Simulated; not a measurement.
# RaBr2 (CdI2 type): response to moved atoms and strain

How does RaBr2 (CdI2 type) push back when it is distorted? Each run changes the relaxed cell in one way. The start comes from a prototype table, not from a measured structure.

Computed with an electronic-structure code (DFT r²SCAN, scalar-relativistic, plane waves, PAW, unless a step's input says otherwise).

## Step 1: The starting structure

The structure is trigonal, space group P-3m1 (No. 164). Conventional cell: a = 5.135 Å, b = 5.135 Å, c = 7.787 Å, α = 90.00°, β = 90.00°, γ = 120.00°. Ra (site symmetry -3m) is surrounded by 6 Br at 3.33 Å. Br (site symmetry 3m) is surrounded by 3 Ra at 3.33 Å.

Coordinates:

```xyz
3
Lattice="5.1349 0.0000 0.0000 -2.5675 4.4470 0.0000 0.0000 0.0000 7.7869" Properties=species:S:1:pos:R:3 pbc="T T T"
Ra    0.0000    0.0000    0.0000
Br    0.0000    2.9646    1.5257
Br    2.5675    1.4823    6.2613
```

This cell comes from an earlier session at r²SCAN: 59.271 Å³/atom at -0.09 GPa, on a 6×6×4 mesh.

The changes: atom 2 (Br) moved 0.12 Å along x; strain e3 = +0.02, atoms carried along; all atoms moved at random (σ = 0.03 Å), cell strained at random (1 %).

## Step 2: Atom 2 (Br) moved 0.12 Å along x

File input.yaml:

```yaml
crystal:
  lattice:
    - [5.1349001528, 0.0, 0.0]
    - [-2.5674500764, 4.4469539782, 0.0]
    - [0.0, 0.0, 7.7869363137]
  atoms:
    - { symbol: Ra, position: [0.0, 0.0, 0.0] }
    - { symbol: Br, position: [0.3567028238, 0.6666666667, 0.1959254847] }
    - { symbol: Br, position: [0.6666666667, 0.3333333333, 0.8040745153] }
basis:
  ecutwfc: 600
  ecutrho_ratio: 5
kpoints:
  mp_grid: { grid: [6, 6, 4] }
hamiltonian:
  xc: r2scan
scf:
  occupations: { method: gaussian, width: 0.05 }
output:
  forces: true
  stress: true
  eigenvalues: true
```

Log:

```text
Warning: RAYON_NUM_THREADS=4 ignored (pool sized by the plan → 4); use --threads N
Engine: dft, x86_64-unknown-linux-gnu
Pseudopotentials: kind: paw
Pseudopotential: Ra, paw, valence charge 20, recommended cutoff 540 eV (normal), Ra.paw
Pseudopotential: Br, paw, valence charge 7, recommended cutoff 500 eV (meta_gga), Br.paw
Functional definition: r2SCAN
  parameter k0 = 0.174
  parameter k1 = 0.065
  parameter a1 = 4.9479
  exchange = r2scan_x(k0 = k0, k1 = k1, a1 = a1)
  correlation = r2scan_c
Crystal: 3 atoms, lattice volume = 177.812 Å³
Basis set: ecut = 600 eV, 5953 PW (Γ), exchange–correlation on 192×192×288 points (64 copies of the dense FFT grid, shifted against one another)
Bands: 21, of which v1, the nominal top of the filled ones, is band 17 counted from 1 (16 counted from 0)
Symmetry: 1 space group operations
Space group: P1 (ITA 1), of the structure as read, at distance tolerance 5.6e-5 Å
k-points: 76 of 144 (time reversal used)
Non-local potential: Ra, projectors of the file, l = 0: 3, l = 1: 3, l = 2: 3, l = 3: 3
Non-local potential: Br, projectors of the file, l = 0: 2, l = 1: 2, l = 2: 2
PAW form: soft (Blöchl's): semilocal exchange-correlation on the pseudo side does not see the compensation charge
PAW frozen core: Ra, regenerated for the run's functional (the file was generated under x = pbe(κ = 0.804, μ = 0.2195149727645171), c = pbe(β = 0.06672455060314922))
PAW frozen core: Br, regenerated for the run's functional (the file was generated under x = pbe(κ = 0.804, μ = 0.2195149727645171), c = pbe(β = 0.06672455060314922))
PAW one-centre angular grid: Ra, 590 points (default); XC on its mesh's 661 points in the sphere
PAW one-centre angular grid: Br, 302 points (default); XC on 160 Gauss nodes
Initial density: superposition of atomic densities (chi_scale 0.1, normalization cell, long waves kept (reshape's long-wave potential 0.09 eV rms))
Initial wavefunctions: pseudopotential atomic-orbital guess
Functional: x = r2scan, c = r2scan; τ floored in thin density (d = 2e-4 eV/Å³)
SCF iter   1: F=—  HF=-20962.292778 eV  |F-HF|=—  |Δ(HF+E_count)|=         —  Δρ=3.22e-2  dr2=5.50e0  dr2_τ=2.14e-2  ethr=3.10e-3  ⟨swp⟩=12.2  Hψ=12365  notcnv=0
preconditioner: auto → Resta (q_TF=auto, 2.071 Å⁻¹)  ε∞=2.3  [insulator: Δε(μ)=4.155 eV  Ē_g=11.469 eV  σ=0.050 eV  W_gap=1.00  n_scr=22 (ndim 8)  ℏωp=13.1 eV  f_vac=0.269  D(μ)=0.00/eV (n_scr^D=0)  ε∞_Penn≈2.3]
SCF iter   2: F=—  HF=-20960.433851 eV  |F-HF|=—  |Δ(HF+E_count)|=    1.86e0  Δρ=1.10e-2  dr2=6.79e-1  dr2_τ=1.66e-2  ethr=3.10e-3  ⟨swp⟩=4.6  Hψ=4100  notcnv=0
SCF iter   3: F=—  HF=-20960.200343 eV  |F-HF|=—  |Δ(HF+E_count)|=   2.34e-1  Δρ=4.01e-3  dr2=5.83e-2  dr2_τ=8.30e-4  ethr=2.00e-3  ⟨swp⟩=5.5  Hψ=3928  notcnv=0  defer=2
SCF iter   4: F=—  HF=-20960.205813 eV  |F-HF|=—  |Δ(HF+E_count)|=   5.47e-3  Δρ=1.11e-3  dr2=3.03e-3  dr2_τ=1.48e-4  ethr=1.71e-4  ⟨swp⟩=4.8  Hψ=3617  notcnv=0  defer=4
SCF iter   5: F=—  HF=-20960.208452 eV  |F-HF|=—  |Δ(HF+E_count)|=   2.64e-3  Δρ=2.89e-4  dr2=2.32e-4  dr2_τ=6.62e-6  ethr=8.92e-6  ⟨swp⟩=3.4  Hψ=2967  notcnv=0  defer=2
SCF iter   6: F=—  HF=-20960.208988 eV  |F-HF|=—  |Δ(HF+E_count)|=   5.36e-4  Δρ=6.71e-5  dr2=1.04e-5  dr2_τ=4.51e-7  ethr=6.82e-7  ⟨swp⟩=2.4  Hψ=2759  notcnv=0  defer=3
SCF iter   7: F=—  HF=-20960.209127 eV  |F-HF|=—  |Δ(HF+E_count)|=   1.39e-4  Δρ=9.27e-6  dr2=2.65e-7  dr2_τ=6.77e-9  ethr=3.05e-8  ⟨swp⟩=2.0  Hψ=2442  notcnv=0  defer=1
SCF iter   8: F=-20960.209129 eV  HF=-20960.209129 eV  |F-HF|=5.18e-8  |Δ(HF+E_count)|=   1.63e-6  Δρ=2.79e-6  dr2=2.10e-8  dr2_τ=1.04e-9  ethr=2.94e-10  ⟨swp⟩=12.2  Hψ=12444  notcnv=0
SCF 1 converged in 8 iterations: F = -20960.209129 eV  dr2 = 2.10e-8
SCF converged after 8 iterations
Free energy (F): -20960.209129 eV
Harris-Foulkes:  -20960.209129 eV  (|F-HF|=5.18e-8)
Internal energy: -20960.209129 eV  (E = F + TS)
E sigma→0 (E₀):  -20960.209129 eV
Fermi energy:    2.300271 eV
--- Per-component energies (eV) ---
  E_band       = -802.268300
  E_kinetic    = 592.747572
  E_local      = -5200.559514  (includes V_loc(G=0)·N_el)
  E_nonlocal   = 622.422488
  E_hartree    = 2027.866187
  E_xc         = -1088.964229
  E_vxc        = -450.331492  (∫ρ·V_xc dr)
  E_paw        = -15990.279906  (= ΣΔE_a)
  E_vpaw       = -448.410454  (= ΣTr[D̂ρ^β])
  E_aug_tail   = 0.000224  (compensation charges beyond the density's cutoff)
  E_vtau       = 26.130098  (kinetic-family band-sum trace: ∫τ·v_τ [+ j·A + Jᵃ·Aᵃ] dr)
  E_ewald      = -1923.501514
  E_core_change = 0.059563  (= ΣΔE_core)
  E_smearing   = -0.000000  (= −TS)
  E_closure    = 0.000000  (closes the sum)
  Σ components = -20960.209129   (vs F -20960.209129, Δ=0.00e0)
--- Forces (eV/Å), atoms counted from 1 ---
  atom   1  Ra     0.17962369     0.02621824    -0.02732284
  atom   2  Br    -0.23075035    -0.02656353     0.02546851
  atom   3  Br     0.05130854     0.00037423     0.00184459
  max |Σ_I F_I| component: 1.82e-4 eV/Å
--- Stress (GPa, compression-positive) ---
       -0.017525       0.242450      -0.387528
        0.242450      -0.054808      -0.037173
       -0.387528      -0.037173      -0.054488
  P = ⅓ Tr σ = -0.0423 GPa (-0.423 kbar)
--- Band table (eV; the first three rows and the last of 76) ---
  k-point 0: bands = ["-62.7793", "-62.7721", "-62.7679", "-62.7497", "-62.7484", "-28.2429", "-13.0065", "-12.9963", "-9.5479", "-9.5392", "-9.4312", "-1.2164", "-1.1742", "-1.1419", "-0.3887", "-0.3787", "-0.2674", "4.8449", "6.3672", "6.4660", "7.2846"]
  k-point 1: bands = ["-62.7793", "-62.7721", "-62.7679", "-62.7497", "-62.7484", "-28.2429", "-13.0078", "-12.9950", "-9.5479", "-9.5392", "-9.4313", "-1.1887", "-1.1643", "-1.1321", "-0.4010", "-0.3839", "-0.3264", "5.0946", "6.3500", "6.4475", "7.0410"]
  k-point 2: bands = ["-62.7793", "-62.7721", "-62.7679", "-62.7497", "-62.7484", "-28.2428", "-13.0089", "-12.9940", "-9.5479", "-9.5392", "-9.4314", "-1.1776", "-1.1488", "-1.1040", "-0.4367", "-0.3900", "-0.3674", "5.4772", "6.3339", "6.4297", "6.5841"]
  k-point 75: bands = ["-62.7793", "-62.7721", "-62.7679", "-62.7497", "-62.7484", "-28.2366", "-13.1384", "-12.9349", "-9.6885", "-9.6153", "-9.3200", "-1.4301", "-0.9184", "-0.7214", "-0.5102", "-0.4883", "-0.2998", "5.8552", "6.9361", "7.4574", "7.6043"]
```

It took 25 s on 4 threads of an x86-64 CPU, shared host; peak memory 1.5 GiB.

Read off: volume 59.271 Å³/atom, pressure -0.04 GPa, gap on the mesh 5.09 eV.

Forces on the atoms, as numbers:

```csv
atom,x (eV/Å),y (eV/Å),z (eV/Å)
Ra1,0.180,0.026,-0.027
Br2,-0.231,-0.027,0.025
Br3,0.051,0.000,0.002
```

## Step 3: Strain e3 = +0.02, atoms carried along

Changes to input.yaml since step 2:

```diff
@@ -4,6 +4,6 @@
     - [-2.5674500764, 4.4469539782, 0.0]
-    - [0.0, 0.0, 7.7869363137]
+    - [0.0, 0.0, 7.94267504]
   atoms:
     - { symbol: Ra, position: [0.0, 0.0, 0.0] }
-    - { symbol: Br, position: [0.3567028238, 0.6666666667, 0.1959254847] }
+    - { symbol: Br, position: [0.3333333333, 0.6666666667, 0.1959254847] }
     - { symbol: Br, position: [0.6666666667, 0.3333333333, 0.8040745153] }
```

Log, shortened:

```text
Warning: RAYON_NUM_THREADS=4 ignored (pool sized by the plan → 4); use --threads N
[...]
Pseudopotentials: kind: paw
Pseudopotential: Ra, paw, valence charge 20, recommended cutoff 540 eV (normal), Ra.paw
Pseudopotential: Br, paw, valence charge 7, recommended cutoff 500 eV (meta_gga), Br.paw
Functional definition: r2SCAN
[...]
Crystal: 3 atoms, lattice volume = 181.368 Å³
Basis set: ecut = 600 eV, 6049 PW (Γ), exchange–correlation on 192×192×288 points (64 copies of the dense FFT grid, shifted against one another)
Bands: 21, of which v1, the nominal top of the filled ones, is band 17 counted from 1 (16 counted from 0)
Symmetry: 12 space group operations
Space group: P-3m1 (ITA 164), of the structure as read, at distance tolerance 5.7e-5 Å
k-points: 24 of 144
[...]
SCF iter   1: F=—  HF=-20962.305822 eV  |F-HF|=—  |Δ(HF+E_count)|=         —  Δρ=3.20e-2  dr2=5.56e0  dr2_τ=2.19e-2  ethr=3.10e-3  ⟨swp⟩=11.9  Hψ=3828  notcnv=0
[...]
SCF iter   8: F=-20960.218832 eV  HF=-20960.218832 eV  |F-HF|=5.93e-8  |Δ(HF+E_count)|=   1.82e-6  Δρ=2.02e-6  dr2=1.59e-8  dr2_τ=6.30e-10  ethr=2.94e-10  ⟨swp⟩=12.4  Hψ=3816  notcnv=0
[...]
SCF converged after 8 iterations
Free energy (F): -20960.218832 eV
[...]
E sigma→0 (E₀):  -20960.218832 eV
Fermi energy:    2.158103 eV
[...]
--- Forces (eV/Å), atoms counted from 1 ---
  atom   1  Ra     0.00000000     0.00000000     0.00000000
  atom   2  Br    -0.00000000    -0.00000000    -0.07034482
  atom   3  Br    -0.00000000     0.00000000     0.07034482
[...]
--- Stress (GPa, compression-positive) ---
       -0.279803       0.000000       0.000000
        0.000000      -0.279803      -0.000000
       -0.000000       0.000000      -0.270286
  P = ⅓ Tr σ = -0.2766 GPa (-2.766 kbar)
--- Band table (eV; the first three rows and the last of 24) ---
  k-point 0: bands = ["-62.9705", "-62.9620", "-62.9620", "-62.9428", "-62.9428", "-28.4285", "-13.1299", "-13.1189", "-9.7172", "-9.7172", "-9.6125", "-1.3280", "-1.2637", "-1.2637", "-0.5231", "-0.5231", "-0.4222", "4.7109", "6.2547", "6.2547", "7.1049"]
[...]
```

Wall time 8.3 s (4 threads of an x86-64 CPU, shared host); peak memory 1.5 GiB.

In short: volume 60.456 Å³/atom, pressure -0.28 GPa, mesh gap 5.11 eV.

Forces on the atoms, as numbers:

```csv
atom,x (eV/Å),y (eV/Å),z (eV/Å)
Br2,0.000,0.000,-0.070
Br3,0.000,0.000,0.070
```

## Step 4: All atoms moved at random (σ = 0.03 Å), cell strained at random (1 %)

File input.yaml:

```yaml
crystal:
  lattice:
    - [5.1899759634, -0.0386296373, -0.0348967536]
    - [-2.6284422289, 4.416953201, -0.0133699982]
    - [-0.052919977, -0.0539651916, 7.8836339243]
  atoms:
    - { symbol: Ra, position: [-0.0014999462, 0.0004556386, 0.002101431] }
    - { symbol: Br, position: [0.3356230192, 0.6573197134, 0.1915730469] }
    - { symbol: Br, position: [0.665876927, 0.342224648, 0.8063255221] }
basis:
  ecutwfc: 600
  ecutrho_ratio: 5
kpoints:
  mp_grid: { grid: [6, 6, 4] }
hamiltonian:
  xc: r2scan
scf:
  occupations: { method: gaussian, width: 0.05 }
output:
  forces: true
  stress: true
  eigenvalues: true
```

Log, shortened:

```text
Warning: RAYON_NUM_THREADS=4 ignored (pool sized by the plan → 4); use --threads N
[...]
Pseudopotentials: kind: paw
Pseudopotential: Ra, paw, valence charge 20, recommended cutoff 540 eV (normal), Ra.paw
Pseudopotential: Br, paw, valence charge 7, recommended cutoff 500 eV (meta_gga), Br.paw
Functional definition: r2SCAN
[...]
Crystal: 3 atoms, lattice volume = 179.906 Å³
Basis set: ecut = 600 eV, 6003 PW (Γ), exchange–correlation on 192×192×288 points (64 copies of the dense FFT grid, shifted against one another)
Bands: 21, of which v1, the nominal top of the filled ones, is band 17 counted from 1 (16 counted from 0)
Symmetry: 1 space group operations
Space group: P1 (ITA 1), of the structure as read, at distance tolerance 5.6e-5 Å
k-points: 76 of 144 (time reversal used)
[...]
SCF iter   1: F=—  HF=-20962.287424 eV  |F-HF|=—  |Δ(HF+E_count)|=         —  Δρ=3.20e-2  dr2=5.51e0  dr2_τ=2.14e-2  ethr=3.10e-3  ⟨swp⟩=12.8  Hψ=12671  notcnv=0
[...]
SCF iter   8: F=-20960.199366 eV  HF=-20960.199366 eV  |F-HF|=6.08e-8  |Δ(HF+E_count)|=   1.78e-6  Δρ=2.33e-6  dr2=1.81e-8  dr2_τ=1.18e-9  ethr=2.94e-10  ⟨swp⟩=12.4  Hψ=12714  notcnv=0
[...]
SCF converged after 8 iterations
Free energy (F): -20960.199366 eV
[...]
E sigma→0 (E₀):  -20960.199366 eV
Fermi energy:    2.226629 eV
[...]
--- Forces (eV/Å), atoms counted from 1 ---
  atom   1  Ra     0.03819970    -0.02872845    -0.08516922
  atom   2  Br    -0.07022791     0.22628575     0.07702288
  atom   3  Br     0.03207502    -0.19756114     0.00819128
[...]
--- Stress (GPa, compression-positive) ---
       -0.445840       0.185622      -0.138819
        0.185622       0.587622       0.567734
       -0.138819       0.567734       0.011607
  P = ⅓ Tr σ = 0.0511 GPa (0.511 kbar)
--- Band table (eV; the first three rows and the last of 76) ---
  k-point 0: bands = ["-62.8477", "-62.8404", "-62.8357", "-62.8174", "-62.8146", "-28.3135", "-13.1354", "-13.0516", "-9.6277", "-9.6120", "-9.4972", "-1.3102", "-1.2575", "-1.2550", "-0.4842", "-0.4446", "-0.3601", "4.7789", "6.3024", "6.3641", "7.1895"]
[...]
```

Run time: 27 s. Hardware: 4 threads of an x86-64 CPU, shared host; peak memory 1.5 GiB.

Result: volume 59.969 Å³/atom, pressure 0.05 GPa, mesh gap 5.10 eV.

Forces on the atoms, as numbers:

```csv
atom,x (eV/Å),y (eV/Å),z (eV/Å)
Ra1,0.038,-0.029,-0.085
Br2,-0.070,0.226,0.077
Br3,0.032,-0.198,0.008
```

## Step 5: Results

| change | change of free energy (meV/atom) | largest force (eV/Å) | largest change of stress (GPa) |
| --- | --- | --- | --- |
| atom 2 (Br) moved 0.12 Å along x | 4.59 | 0.234 | 0.39 |
| strain e3 = +0.02, atoms carried along | 1.36 | 0.070 | 0.20 |
| all atoms moved at random (σ = 0.03 Å), cell strained at random (1 %) | 7.85 | 0.249 | 0.67 |

Moving atom 2 by 0.12 Å meets a restoring force of 0.231 eV/Å along the move, a force constant of about 1.9 eV/Å². The strain e3 = +0.02 changes that stress component by -0.17 GPa (compression positive), a ratio of 9 GPa; that is a secant over a finite strain with the atoms carried along, not the elastic constant. The largest change, -0.20 GPa, is in component xx. Not one of these changes lowers the energy. For elements this heavy, spin–orbit coupling would shift levels and gaps; it isn't included here. No dispersion term is included, so distances between weakly bound layers or units are the least certain numbers.
